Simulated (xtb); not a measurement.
**C2H7ClGeSi (SMILES C=C(Cl)[SiH2][GeH3]): GFN2-xTB**

Aim: the vertical singlet–triplet gap of C2H7ClGeSi at GFN2-xTB, from 2 runs. 

Program for the calculation: xtb 6.7.1.

15 further runs of the same task are left out: 15 set aside as unsound or not needed.

**1. The structure to begin with**

C2H7ClGeSi: 12 atoms, total charge 0, spin state singlet. As SMILES, `C=C(Cl)[SiH2][GeH3]`. Geometry: a GFN2-xTB relaxation, a rough one for these elements and not checked as a minimum. This is one conformer, not always the lowest.

Bond lengths: C1–C2 1.322 Å, C2–Cl3 1.736 Å, C2–Si4 1.894 Å, Si4–Ge5 2.336 Å, C1–H6 1.079 Å, C1–H7 1.078 Å, Si4–H8 1.466 Å, Si4–H9 1.466 Å, Ge5–H10 1.500 Å, Ge5–H11 1.499 Å, Ge5–H12 1.500 Å. Some angles: C1–C2–Cl3 119.8°, C1–C2–Si4 126.6°, Cl3–C2–Si4 113.6°, C2–Si4–Ge5 108.8°, C2–C1–H6 119.7°, C2–C1–H7 123.5°, C2–Si4–H8 107.5°, C2–Si4–H9 107.5°, Ge5–Si4–H8 112.0°, Ge5–Si4–H9 112.0°.

**2. Energy and forces at GFN2-xTB**

xcontrol

```
$chrg 0
$spin 0
$end
```

mol.coord

```
$coord
      2.002618363311      2.240175834438      2.180838434124  c
      0.560738432960      0.301203447004      2.815313980467  c
      0.275956705979     -0.555598377901      5.969285779729  cl
     -1.325831849037     -1.772487515854      0.590992948215  si
     -0.694531042584     -0.362260498091     -3.544200243997  ge
      2.187792626263      2.763818943571      0.218282264656  h
      3.042288985296      3.355643371282      3.531369003611  h
     -0.452608304109     -4.377229314254      0.941650527901  h
     -3.984090691287     -1.606418384022      1.349850268081  h
      1.976634629097     -0.461282147021     -4.487967265157  h
     -2.120650657055     -1.839138156270     -5.495096803277  h
     -1.468336096095      2.313553899857     -4.070337791615  h
$end
```

Command:

```console
$ xtb mol.coord --grad --gfn 2 -I xcontrol --json > out.txt
```

Standard output:

```text
* xtb version 6.7.1
[...]
          :  # basis functions                  45          :
[...]
          :  # electrons                        30          :
[...]
          :  Hamiltonian                  GFN2-xTB          :
[...]
          :  net charge                          0          :
          :  unpaired electrons                  0          :
[...]
   *** convergence criteria satisfied after 15 iterations ***
[...]
         ::                     SUMMARY                     ::
         :::::::::::::::::::::::::::::::::::::::::::::::::::::
         :: total energy             -16.019170101564 Eh    ::
         :: gradient norm              0.000499842805 Eh/a0 ::
         :: HOMO-LUMO gap              3.862844356402 eV    ::
         ::.................................................::
         :: SCC energy               -16.168410289398 Eh    ::
         :: -> isotropic ES            0.017199906112 Eh    ::
         :: -> anisotropic ES         -0.000930310293 Eh    ::
         :: -> anisotropic XC          0.006319063014 Eh    ::
         :: -> dispersion             -0.009205427291 Eh    ::
         :: repulsion energy           0.149240187834 Eh    ::
         :: add. restraining           0.000000000000 Eh    ::
         :: total charge               0.000000000000 e     ::
         :::::::::::::::::::::::::::::::::::::::::::::::::::::
[...]
        15        2.0000           -0.3942128             -10.7271 (HOMO)
        16                         -0.2522558              -6.8642 (LUMO)
[...]
     #   Z          covCN         q      C6AA      α(0)
     1   6 c        2.901    -0.092    30.312     9.027
     2   6 c        2.747    -0.021    28.505     8.742
     3  17 cl       1.025    -0.198   105.394    15.706
     4  14 si       3.737     0.447    98.331    18.982
     5  32 ge       3.750     0.016   171.566    23.512
     6   1 h        0.926     0.058     2.220     2.330
     7   1 h        0.926     0.060     2.198     2.318
     8   1 h        0.918    -0.074     4.720     3.398
     9   1 h        0.918    -0.073     4.719     3.398
    10   1 h        0.938    -0.041     3.863     3.073
    11   1 h        0.938    -0.042     3.909     3.091
    12   1 h        0.938    -0.040     3.863     3.073
[...]
molecular dipole:
                 x           y           z       tot (Debye)
 q only:       -0.149      -0.095      -0.598
   full:       -0.034      -0.022      -0.123       0.329
molecular quadrupole (traceless):
[...]
          | TOTAL ENERGY              -16.019170101564 Eh   |
          | GRADIENT NORM               0.000499842805 Eh/α |
          | HOMO-LUMO GAP               3.862844356402 eV   |
           -------------------------------------------------
[...]
```

Standard error:

```text
normal termination of xtb
```

Wall time 0.034 s (1 thread of Intel Xeon 6975P-C (Granite Rapids), shared host).

**3. The triplet, same level**

.CHRG

```
0
```

.UHF

```
2
```

coord

```
$coord
      2.002618363311      2.240175834438      2.180838434124  c
      0.560738432960      0.301203447004      2.815313980467  c
      0.275956705979     -0.555598377901      5.969285779729  cl
     -1.325831849037     -1.772487515854      0.590992948215  si
     -0.694531042584     -0.362260498091     -3.544200243997  ge
      2.187792626263      2.763818943571      0.218282264656  h
      3.042288985296      3.355643371282      3.531369003611  h
     -0.452608304109     -4.377229314254      0.941650527901  h
     -3.984090691287     -1.606418384022      1.349850268081  h
      1.976634629097     -0.461282147021     -4.487967265157  h
     -2.120650657055     -1.839138156270     -5.495096803277  h
     -1.468336096095      2.313553899857     -4.070337791615  h
$end
```

Command:

```console
$ xtb --gfn 2 --grad --json -P 1 -- coord > coord.out
```

Standard output:

```text
* xtb version 6.7.1
[...]
          :  # basis functions                  45          :
[...]
          :  # electrons                        30          :
[...]
          :  Hamiltonian                  GFN2-xTB          :
[...]
          :  net charge                          0          :
          :  unpaired electrons                  2          :
[...]
   *** convergence criteria satisfied after 21 iterations ***
[...]
         ::                     SUMMARY                     ::
         :::::::::::::::::::::::::::::::::::::::::::::::::::::
         :: total energy             -15.865654485883 Eh    ::
         :: gradient norm              0.138911833483 Eh/a0 ::
         :: HOMO-LUMO gap              0.722621408072 eV    ::
         ::.................................................::
         :: SCC energy               -16.014894673717 Eh    ::
         :: -> isotropic ES            0.010816393760 Eh    ::
         :: -> anisotropic ES          0.001447720582 Eh    ::
         :: -> anisotropic XC         -0.001503859512 Eh    ::
         :: -> dispersion             -0.009306666976 Eh    ::
         :: repulsion energy           0.149240187834 Eh    ::
         :: add. restraining           0.000000000000 Eh    ::
         :: total charge              -0.000000000000 e     ::
         :::::::::::::::::::::::::::::::::::::::::::::::::::::
[...]
        16        1.0000           -0.2307021              -6.2777 (HOMO)
        17        0.0000           -0.2041463              -5.5551 (LUMO)
[...]
     #   Z          covCN         q      C6AA      α(0)
     1   6 c        2.901    -0.141    31.621     9.220
     2   6 c        2.747    -0.034    28.832     8.792
     3  17 cl       1.025    -0.109   102.550    15.493
     4  14 si       3.737     0.400    99.501    19.094
     5  32 ge       3.750     0.066   170.492    23.438
     6   1 h        0.926     0.040     2.447     2.446
     7   1 h        0.926     0.047     2.360     2.402
     8   1 h        0.918    -0.080     4.917     3.468
     9   1 h        0.918    -0.080     4.905     3.464
    10   1 h        0.938    -0.035     3.740     3.024
    11   1 h        0.938    -0.039     3.824     3.058
    12   1 h        0.938    -0.035     3.737     3.022
[...]
molecular dipole:
                 x           y           z       tot (Debye)
 q only:       -0.259      -0.245      -0.546
   full:       -0.309      -0.325      -0.466       1.644
molecular quadrupole (traceless):
[...]
          | TOTAL ENERGY              -15.865654485883 Eh   |
          | GRADIENT NORM               0.138911833483 Eh/α |
          | HOMO-LUMO GAP               0.722621408072 eV   |
           -------------------------------------------------
[...]
```

Standard error:

```text
normal termination of xtb
```

It took 0.038 s on 1 thread of Intel Xeon 6975P-C (Granite Rapids), shared host.

**4. What came out**

At GFN2-xTB:

| quantity | value |
| --- | --- |
| singlet: total energy | -16.01917 Eh |
| singlet: dipole moment | 0.33 D |
| singlet: HOMO energy | -10.73 eV |
| singlet: LUMO energy | -6.86 eV |
| singlet: HOMO–LUMO gap | 3.86 eV |
| singlet: dispersion energy | -24.17 kJ/mol |
| singlet: largest force on an atom | 0.018 eV/Å |
| singlet: mean polarisability (D4 model) | 96.7 bohr³ |
| triplet: total energy | -15.86565 Eh |
| triplet: dipole moment | 1.64 D |
| triplet: HOMO energy (partly filled) | -6.28 eV |
| triplet: LUMO energy | -5.56 eV |
| triplet: dispersion energy | -24.43 kJ/mol |
| triplet: largest force on an atom | 4.879 eV/Å |
| triplet: mean polarisability (D4 model) | 96.9 bohr³ |
| vertical energy of the triplet above the singlet | 4.177 eV |

What this shows: The method runs without spin polarisation, so open shells lack the exchange term that lowers high spin: such gaps come out too high and can have the wrong sign. At this shape the triplet lies 4.18 eV (96 kcal/mol) above the singlet. Mulliken charges (singlet) run from -0.20 on Cl3 to +0.45 on Si4.
